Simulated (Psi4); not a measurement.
# r2SCAN/def2-TZVPD (density fitting, sweep point 7) run of CH5FOSi (SMILES CO[SiH2]F), part 2 of 2

Psi4 1.11. The steps go on from the part before.

## 3. The doublet anion

File job.inp:

```
memory 1.6 GB

molecule {
  -1 2
  C     -0.52950126     2.17450785    -1.30088746
  O     -1.40520035    -0.12132042    -0.26078221
  Si     0.31917474    -2.13104415     1.28482479
  F      2.27145080    -3.52471717    -0.54820955
  H      0.35829207     1.85004188    -3.13845715
  H     -2.14653990     3.42720730    -1.55524460
  H      0.83790456     3.10576489    -0.05480206
  H     -1.41389309    -4.04722644     2.32795361
  H      1.87536421    -0.82051908     3.21310133
  units bohr
  symmetry c1
}

set basis def2-TZVPD
set reference uks
set puream true
set scf_type df
set dft_radial_points 150
set dft_spherical_points 974
set maxiter 100

energy_value, wavefunction = energy("r2scan", return_wfn=True)
```

Launch:

```console
psi4 -n 1 job.inp job.out
```

job.out:

```text
Psi4 1.11 release

   => Loading Basis Set <=

    Name: DEF2-TZVPD
    Role: ORBITAL
    Keyword: BASIS

         ---------------------------------------------------------
                                   SCF
                              UKS Reference
                        1 Threads,   1525 MiB Core
         ---------------------------------------------------------

  ==> Geometry <==

    Molecular point group: c1
    Full point group: C1

    Geometry (in Bohr), charge = -1, multiplicity = 2:

       Center              X                  Y                   Z               Mass
    ------------   -----------------  -----------------  -----------------  -----------------
         C           -0.813976617472     3.410459389448    -1.382718587014    12.000000000000
         O           -1.689675707472     1.114631119448    -0.342613337014    15.994914619570
         SI           0.034699382528    -0.895092610552     1.202993662986    27.976926534650
         F            1.986975442528    -2.288765630552    -0.630040677014    18.998403162730
         H            0.073816712528     3.085993419448    -3.220288277014     1.007825032230
         H           -2.431015257472     4.663158839448    -1.637075727014     1.007825032230
         H            0.553429202528     4.341716429448    -0.136633187014     1.007825032230
         H           -1.698368447472    -2.811274900552     2.246122482986     1.007825032230
         H            1.590888852528     0.415432459448     3.131270202986     1.007825032230

  Running in c1 symmetry.

  Rotational constants: A =      0.43449  B =      0.12727  C =      0.10921 [cm^-1]
  Rotational constants: A =  13025.71929  B =   3815.40594  C =   3273.92887 [MHz]
  Nuclear repulsion =  182.271974624346029

  Charge       = -1
  Multiplicity = 2
  Electrons    = 43
  Nalpha       = 22
  Nbeta        = 21

  ==> Algorithm <==

  SCF Algorithm Type is DF.
  DIIS enabled.
  MOM disabled.
  Fractional occupation disabled.
  Guess Type is SAD.
  Energy threshold   = 1.00e-06
  Density threshold  = 1.00e-06
  Integral threshold = 1.00e-12

  ==> Primary Basis <==

  Basis Set: DEF2-TZVPD
    Blend: DEF2-TZVPD
    Number of shells: 81
    Number of basis functions: 205
    Number of Cartesian functions: 229
    Spherical Harmonics?: true
    Max angular momentum: 3

  ==> DFT Potential <==

   => LibXC <=

    Version 7.1.2

   => Composite Functional: R2SCAN <=

    r2SCAN Meta-GGA XC Functional  (0.1021/acs.jpclett.0c02405)

    Deriv               =              1
    GGA                 =           TRUE
    Meta                =           TRUE

    Exchange Hybrid     =          FALSE
    MP2 Hybrid          =          FALSE

   => Exchange Functionals <=

    1.0000   XC_MGGA_X_R2SCAN

   => Correlation Functionals <=

    1.0000   XC_MGGA_C_R2SCAN

   => LibXC Density Thresholds  <==

    XC_MGGA_C_R2SCAN:  1.00E-15
    XC_MGGA_X_R2SCAN:  1.00E-11

   => Molecular Quadrature <=

    Radial Scheme          =       TREUTLER
    Pruning Scheme         =           NONE
    Nuclear Scheme         =       TREUTLER

    Blocking Scheme        =         OCTREE
    BS radius alpha        =              1
    Pruning alpha          =              1
    Radial Points          =            150
    Spherical Points       =            974
    Total Points           =        1249413
    Total Blocks           =           8248
    Max Points             =            256
    Max Functions          =            201
    Weights Tolerance      =       1.00E-15

   => Loading Basis Set <=

    Name: (DEF2-TZVPD AUX)
    Role: JKFIT
    Keyword: DF_BASIS_SCF

  ==> Integral Setup <==

  DFHelper Memory: AOs need 0.148 GiB; user supplied 0.148 GiB.
  SCF_SUBTYPE=INCORE selected. In-core MEM_DF algorithm will be used.
  Using in-core AOs.

  ==> MemDFJK: Density-Fitted J/K Matrices <==

    J tasked:                   Yes
    K tasked:                    No
    wK tasked:                   No
    Memory [MiB]:               151
    Algorithm:                 Core
    Schwarz Cutoff:           1E-12
    Mask sparsity (%):       1.5848
    Fitting Condition:        1E-10

   => Auxiliary Basis Set <=

  Basis Set: (DEF2-TZVPD AUX)
    Blend: DEF2-UNIVERSAL-JKFIT
    Number of shells: 143
    Number of basis functions: 447
    Number of Cartesian functions: 530
    Spherical Harmonics?: true
    Max angular momentum: 4

  Cached 6.7% of DFT collocation blocks in 0.934 [GiB].

  Minimum eigenvalue in the overlap matrix is 3.1981635199E-05.
  Reciprocal condition number of the overlap matrix is 2.9227413985E-06.
    Using symmetric orthogonalization.

  ==> Pre-Iterations <==

  SCF Guess: Superposition of Atomic Densities via on-the-fly atomic UHF (no occupation information).

   -------------------------
    Irrep   Nso     Nmo
   -------------------------
     A        205     205
   -------------------------
    Total     205     205
   -------------------------

  ==> Iterations <==

                           Total Energy        Delta E     RMS |[F,P]|

   @DF-UKS iter SAD:  -505.13383486102657   -5.05134e+02   0.00000e+00
   @DF-UKS iter   1:  -505.07566704764088    5.81678e-02   5.45373e-03 DIIS/ADIIS
   @DF-UKS iter   2:  -499.11938242480198    5.95628e+00   1.41010e-02 DIIS/ADIIS
   @DF-UKS iter   3:  -505.54197245672827   -6.42259e+00   2.93739e-03 DIIS/ADIIS
   @DF-UKS iter   4:  -505.64259764486826   -1.00625e-01   1.94944e-03 DIIS/ADIIS
   @DF-UKS iter   5:  -505.69685615246760   -5.42585e-02   3.75984e-04 DIIS/ADIIS
   @DF-UKS iter   6:  -505.69940598755630   -2.54984e-03   1.51398e-04 DIIS/ADIIS
   @DF-UKS iter   7:  -505.69995928013464   -5.53293e-04   7.36204e-05 DIIS
   @DF-UKS iter   8:  -505.70011497510325   -1.55695e-04   3.16431e-05 DIIS
   @DF-UKS iter   9:  -505.70017312296289   -5.81479e-05   1.19225e-05 DIIS
   @DF-UKS iter  10:  -505.70019215197772   -1.90290e-05   7.87863e-06 DIIS
   @DF-UKS iter  11:  -505.70020141139287   -9.25942e-06   2.99425e-06 DIIS
   @DF-UKS iter  12:  -505.70020323234843   -1.82096e-06   8.58470e-07 DIIS
   @DF-UKS iter  13:  -505.70020341631482   -1.83966e-07   5.63754e-07 DIIS
  Energy and wave function converged.

  ==> Post-Iterations <==

   Electrons on quadrature grid:
      Nalpha   =   21.9999999064 ; deviation = -9.360e-08
      Nbeta    =   21.0000000021 ; deviation = 2.090e-09
      Ntotal   =   42.9999999085 ; deviation = -9.151e-08

   @Spin Contamination Metric:   4.966251728E-04
   @S^2 Expected:                7.500000000E-01
   @S^2 Observed:                7.504966252E-01
   @S   Expected:                5.000000000E-01
   @S   Observed:                5.000000000E-01

    Orbital Energies [Eh]
    ---------------------

    Alpha Occupied:

       1A    -65.721062     2A    -24.340604     3A    -18.826452
       4A     -9.943423     5A     -5.095463     6A     -3.438458
       7A     -3.436632     8A     -3.435410     9A     -1.008639
      10A     -0.851679    11A     -0.523396    12A     -0.383437
      13A     -0.318083    14A     -0.295156    15A     -0.293773
      16A     -0.264518    17A     -0.261783    18A     -0.236185
      19A     -0.180669    20A     -0.149633    21A     -0.135547
      22A      0.086379

    Alpha Virtual:

      23A      0.104075    24A      0.118459    25A      0.124313
      26A      0.139849    27A      0.157787    28A      0.162668
      29A      0.174277    30A      0.183311    31A      0.196130
      32A      0.205013    33A      0.210711    34A      0.223650
      35A      0.241275    36A      0.250399    37A      0.256699
      38A      0.266046    39A      0.269464    40A      0.282367
      41A      0.295572    42A      0.303886    43A      0.314205
      44A      0.324767    45A      0.332696    46A      0.353031
      47A      0.372185    48A      0.377480    49A      0.383194
      50A      0.388428    51A      0.390426    52A      0.401419
      53A      0.414713    54A      0.427619    55A      0.433212
      56A      0.448124    57A      0.463361    58A      0.470045
      59A      0.477761    60A      0.487132    61A      0.507292
      62A      0.513108    63A      0.523607    64A      0.534592
      65A      0.539246    66A      0.546505    67A      0.562988
      68A      0.597343    69A      0.599734    70A      0.614984
      71A      0.621157    72A      0.633780    73A      0.649165
      74A      0.687405    75A      0.699360    76A      0.715861
      77A      0.719370    78A      0.741316    79A      0.748332
      80A      0.782306    81A      0.787359    82A      0.811984
      83A      0.820801    84A      0.829963    85A      0.852734
      86A      0.857798    87A      0.879045    88A      0.902318
      89A      0.919156    90A      0.948162    91A      0.978812
      92A      0.997133    93A      1.032034    94A      1.043114
      95A      1.087874    96A      1.101205    97A      1.129401
      98A      1.166406    99A      1.191828   100A      1.218700
     101A      1.241152   102A      1.257846   103A      1.262461
     104A      1.304002   105A      1.311817   106A      1.322356
     107A      1.348308   108A      1.355148   109A      1.403143
     110A      1.440184   111A      1.462606   112A      1.528353
     113A      1.545176   114A      1.588015   115A      1.604815
     116A      1.608079   117A      1.712771   118A      1.740074
     119A      1.757332   120A      1.822314   121A      1.857888
     122A      1.910208   123A      1.935548   124A      1.963918
     125A      2.037068   126A      2.057279   127A      2.126819
     128A      2.154664   129A      2.180023   130A      2.196614
     131A      2.227620   132A      2.256605   133A      2.295973
     134A      2.351000   135A      2.366782   136A      2.414283
     137A      2.431151   138A      2.477434   139A      2.538557
     140A      2.589130   141A      2.644950   142A      2.655560
     143A      2.669566   144A      2.717761   145A      2.733077
     146A      2.793399   147A      2.818748   148A      2.864997
     149A      2.895402   150A      2.958545   151A      3.012190
     152A      3.046935   153A      3.147671   154A      3.194099
     155A      3.250147   156A      3.302198   157A      3.401405
     158A      3.466034   159A      3.526520   160A      3.561316
     161A      3.623039   162A      3.649353   163A      3.671848
     164A      3.727903   165A      3.817424   166A      3.837054
     167A      3.903512   168A      3.924617   169A      4.068225
     170A      4.516822   171A      4.547010   172A      4.585907
     173A      4.715083   174A      4.900935   175A      5.451468
     176A      5.467110   177A      5.618040   178A      5.636904
     179A      6.041497   180A      6.092680   181A      6.340612
     182A      6.512090   183A      6.566735   184A      6.791630
     185A      6.821000   186A      6.936426   187A      7.022799
     188A      7.106826   189A      7.113282   190A      7.137964
     191A      7.181177   192A      7.232043   193A      7.239357
     194A      7.306399   195A      7.495564   196A      7.562324
     197A      8.705185   198A      8.717732   199A      8.836237
     200A      8.865563   201A      9.093797   202A     12.062400
     203A     22.660849   204A     44.275620   205A     57.446939

    Beta Occupied:

       1A    -65.720793     2A    -24.340507     3A    -18.826335
       4A     -9.942434     5A     -5.095239     6A     -3.438097
       7A     -3.436142     8A     -3.435184     9A     -1.008606
      10A     -0.851409    11A     -0.521719    12A     -0.381720
      13A     -0.317267    14A     -0.293996    15A     -0.292796
      16A     -0.263610    17A     -0.261196    18A     -0.234591
      19A     -0.180259    20A     -0.148913    21A     -0.134579

    Beta Virtual:

      22A      0.116362    23A      0.125520    24A      0.135833
      25A      0.144211    26A      0.161266    27A      0.173576
      28A      0.185515    29A      0.197275    30A      0.205900
      31A      0.212681    32A      0.216192    33A      0.228687
      34A      0.235158    35A      0.255013    36A      0.267530
      37A      0.270159    38A      0.270478    39A      0.276560
      40A      0.285159    41A      0.306106    42A      0.309365
      43A      0.318879    44A      0.329045    45A      0.341732
      46A      0.365625    47A      0.377093    48A      0.387933
      49A      0.393147    50A      0.395642    51A      0.405510
      52A      0.415455    53A      0.428301    54A      0.435188
      55A      0.447993    56A      0.454510    57A      0.467117
      58A      0.475757    59A      0.487140    60A      0.491482
      61A      0.512000    62A      0.516093    63A      0.527861
      64A      0.547451    65A      0.550278    66A      0.559309
      67A      0.573297    68A      0.601427    69A      0.611646
      70A      0.626546    71A      0.632157    72A      0.653101
      73A      0.659211    74A      0.694354    75A      0.705355
      76A      0.722248    77A      0.731402    78A      0.736836
      79A      0.759640    80A      0.785929    81A      0.795241
      82A      0.817803    83A      0.826358    84A      0.831643
      85A      0.854056    86A      0.858818    87A      0.881046
      88A      0.909724    89A      0.928904    90A      0.955826
      91A      0.988788    92A      1.006978    93A      1.033605
      94A      1.044773    95A      1.094287    96A      1.104658
      97A      1.133239    98A      1.169253    99A      1.194305
     100A      1.212663   101A      1.240501   102A      1.256326
     103A      1.265463   104A      1.310995   105A      1.318366
     106A      1.331282   107A      1.353254   108A      1.359490
     109A      1.406777   110A      1.447644   111A      1.466979
     112A      1.533244   113A      1.550650   114A      1.595370
     115A      1.610202   116A      1.614163   117A      1.718505
     118A      1.746819   119A      1.762075   120A      1.826956
     121A      1.861907   122A      1.916504   123A      1.947780
     124A      1.973910   125A      2.039716   126A      2.063548
     127A      2.124909   128A      2.157765   129A      2.184052
     130A      2.197018   131A      2.225320   132A      2.251018
     133A      2.298702   134A      2.354344   135A      2.373122
     136A      2.416623   137A      2.433259   138A      2.480743
     139A      2.541130   140A      2.591375   141A      2.647138
     142A      2.657133   143A      2.673575   144A      2.720043
     145A      2.734789   146A      2.794877   147A      2.820076
     148A      2.869209   149A      2.896958   150A      2.961299
     151A      3.015019   152A      3.051265   153A      3.154886
     154A      3.198381   155A      3.257165   156A      3.305126
     157A      3.405686   158A      3.468054   159A      3.526262
     160A      3.562393   161A      3.626019   162A      3.653049
     163A      3.674108   164A      3.728931   165A      3.821513
     166A      3.839350   167A      3.904975   168A      3.925758
     169A      4.070154   170A      4.519394   171A      4.547628
     172A      4.587164   173A      4.718141   174A      4.903834
     175A      5.451953   176A      5.467664   177A      5.618450
     178A      5.637368   179A      6.042387   180A      6.093670
     181A      6.342129   182A      6.512796   183A      6.566856
     184A      6.793470   185A      6.822655   186A      6.937374
     187A      7.023994   188A      7.106893   189A      7.113367
     190A      7.138145   191A      7.181572   192A      7.232356
     193A      7.239844   194A      7.307387   195A      7.496667
     196A      7.563400   197A      8.706597   198A      8.719180
     199A      8.837613   200A      8.866980   201A      9.095324
     202A     12.062349   203A     22.660759   204A     44.275796
     205A     57.447251

    Final Occupation by Irrep:
              A
    DOCC [    21 ]
    SOCC [     1 ]
    NA   [    22 ]
    NB   [    21 ]

  @DF-UKS Final Energy:  -505.70020341631482

   => Energetics <=

    Nuclear Repulsion Energy =            182.2719746243460293
    One-Electron Energy =               -1067.2997024353462621
    Two-Electron Energy =                 426.6945894734294598
    DFT Exchange-Correlation Energy =     -47.3670650787441048
    Empirical Dispersion Energy =           0.0000000000000000
    VV10 Nonlocal Energy =                  0.0000000000000000
    Total Energy =                       -505.7002034163148210

  UHF NO Occupations:
  HONO-2 :   20  A 1.9999443
  HONO-1 :   21  A 1.9999257
  HONO-0 :   22  A 1.0000000
  LUNO+0 :   23  A 0.0000743
  LUNO+1 :   24  A 0.0000557
  LUNO+2 :   25  A 0.0000516
  LUNO+3 :   26  A 0.0000297

Computation Completed

Properties will be evaluated at   0.000000,   0.000000,   0.000000 [a0]

Properties computed using the SCF density matrix

 Multipole Moments:

 ------------------------------------------------------------------------------------
     Multipole            Electronic (a.u.)      Nuclear  (a.u.)        Total (a.u.)
 ------------------------------------------------------------------------------------

 L = 1.  Multiply by 2.5417464519 to convert [e a0] to [Debye]
 Dipole X            :          2.2736968           -1.9439440            0.3297528
 Dipole Y            :         -6.1477358            5.9446443           -0.2030915
 Dipole Z            :          0.0249185            0.5177225            0.5426410
 Magnitude           :                                                    0.6666651

 ------------------------------------------------------------------------------------

	total time  =        565 seconds =       9.42 minutes

    Psi4 run time: 0:09:24.77
```

Wall time 9.4 min (1 thread of Intel Xeon at 2.60GHz (Ice Lake), shared host); peak memory 1.4 GiB.

## 4. Results

The summary covers parts 1 to 2.

At r2SCAN/def2-TZVPD (density fitting, sweep point 7):

```
                                         quantity          value
                    singlet CH5FOSi: total energy  -505.74331 Eh
                   singlet CH5FOSi: dipole moment         1.56 D
                     singlet CH5FOSi: HOMO energy       -7.58 eV
                     singlet CH5FOSi: LUMO energy        0.13 eV
                   singlet CH5FOSi: HOMO–LUMO gap        7.72 eV
                      doublet anion: total energy  -505.70020 Eh
doublet anion: HOMO energy (highest over α and β)        2.35 eV
 doublet anion: LUMO energy (lowest over α and β)        2.83 eV
                              doublet anion: ⟨S²⟩          0.750
vertical electron affinity (to the doublet anion)      -1.173 eV
```

The anion lies 1.17 eV (27 kcal/mol) above the neutral: the electron isn't bound at this level, and such a value depends on the basis. The HOMO (doublet anion) lies at positive energy, 2.35 eV, from the functional's self-interaction, a short basis or an electron that isn't bound; only total energies against the neutral tell.
